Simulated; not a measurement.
# RbMgF3: the cost of one run

Method: DFT PBE, scalar-relativistic, plane waves, PAW.

**1. The system as given**

It takes space group Pm-3m (No. 221, cubic). Conventional cell: a = 4.057 Å, b = 4.057 Å, c = 4.057 Å, α = 90.00°, β = 90.00°, γ = 90.00°. Around Rb (site symmetry m-3m) lie 12 F at 2.87 Å. Mg (site symmetry m-3m) has 6 F at 2.03 Å as nearest neighbours. F (site symmetry 4/mmm) has 2 Mg at 2.03 Å and 4 Rb at 2.87 Å as nearest neighbours.

Coordinates:

```
Rb Mg F
1.0
     4.05693    0.00000    0.00000
     0.00000    4.05693    0.00000
     0.00000    0.00000    4.05693
Rb Mg F
1 1 3
Direct
  0.00000 0.00000 0.00000
  0.50000 0.50000 0.50000
  0.00000 0.50000 0.50000
  0.50000 0.00000 0.50000
  0.50000 0.50000 0.00000
```

The structure comes from the Materials Project (structure only).

**2. A first look at the start**

input.yaml

```yaml
crystal:
  lattice:
    - [4.056934, 0.0, 0.0]
    - [0.0, 4.056934, 0.0]
    - [0.0, 0.0, 4.056934]
  atoms:
    - { symbol: Rb, position: [0.0, 0.0, 0.0] }
    - { symbol: Mg, position: [0.5, 0.5, 0.5] }
    - { symbol: F, position: [0.0, 0.5, 0.5] }
    - { symbol: F, position: [0.5, 0.0, 0.5] }
    - { symbol: F, position: [0.5, 0.5, 0.0] }
basis:
  ecutwfc: 420
kpoints:
  mp_grid: { grid: [4, 4, 4] }
hamiltonian:
  xc: pbe
scf:
  occupations: { method: gaussian, width: 0.1 }
output:
  forces: true
  stress: true
  eigenvalues: true
```

Q: Estimate wall time and peak memory on 1 thread of an Arm CPU, shared host.

About 1.1 s, with a peak of 0.29 GiB.
